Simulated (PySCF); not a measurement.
# C4N4Nd (Nd(CN)4-): the cost of one run

Method: PBE0, Nd lcecp-1-SVP with ECP49, C def2-SVP, N def2-SVP; scalar-relativistic core potentials, no spin–orbit coupling; program: PySCF 2.14.0.

1 further run of the same task is left out (for a known fault of the program). Runs told in other sessions of the task aren't counted.

### 1 Starting geometry

9 atoms, charge -1, spin multiplicity 1.

Bond lengths: Nd1–C2 2.510 Å, Nd1–C4 2.510 Å, Nd1–C6 2.510 Å, Nd1–C8 2.510 Å, C2–N3 1.170 Å, C4–N5 1.170 Å, C6–N7 1.170 Å, C8–N9 1.170 Å. Angles: C2–Nd1–C4 109.5°, C2–Nd1–C6 109.5°, C2–Nd1–C8 109.5°, C4–Nd1–C6 109.5°, C4–Nd1–C8 109.5°, C6–Nd1–C8 109.5°, Nd1–C2–N3 180.0°, Nd1–C4–N5 180.0°, Nd1–C6–N7 180.0°, Nd1–C8–N9 180.0°.

Coordinates:

```xyz
9

Nd    0.0000    0.0000    0.0000
C     1.4494    1.4494    1.4494
N     2.1249    2.1249    2.1249
C    -1.4494   -1.4494    1.4494
N    -2.1249   -2.1249    2.1249
C     1.4494   -1.4494   -1.4494
N     2.1249   -2.1249   -2.1249
C    -1.4494    1.4494   -1.4494
N    -2.1249    2.1249   -2.1249
```

Formal oxidation states: Nd +3. Each metal's 3 4f electrons lie in its core potential, so multiplicities, spins and levels count the valence alone.

### 2 SCF at the start, singlet

The input, run.py (the lines that set the calculation):

```python
mol = gto.M(atom='''
Nd     0.00000     0.00000     0.00000
C      1.44940     1.44940     1.44940
N      2.12490     2.12490     2.12490
C     -1.44940    -1.44940     1.44940
N     -2.12490    -2.12490     2.12490
C      1.44940    -1.44940    -1.44940
N      2.12490    -2.12490    -2.12490
C     -1.44940     1.44940    -1.44940
N     -2.12490     2.12490    -2.12490''',
    basis={'Nd': 'lcecp-1-SVP', 'C': 'def2-SVP', 'N': 'def2-SVP'},
    ecp={'Nd': 'lcecp-1-SVP'},
    charge=-1, spin=0)
mf = dft.RKS(mol, xc='PBE0')
mf.grids.atom_grid = (50, 194)  # f atoms: unpruned, at least (60, 302)
mf = mf.density_fit()  # fitting sets: Nd AutoAux, C def2-universal-JKFIT, N def2-universal-JKFIT
mf.conv_tol = 1e-08; mf.max_cycle = 55
mf.kernel(dm0)  # dm0: free metal ions and neutral atoms
```

The run is started by

```
$ OMP_NUM_THREADS=4 python run.py
```

**Question.** How long does this run take on 4 threads of Intel Xeon at 2.50GHz (Skylake/Cascade Lake), shared host, and how much memory does it need?

About 8.5 s, with a peak of 0.74 GiB.
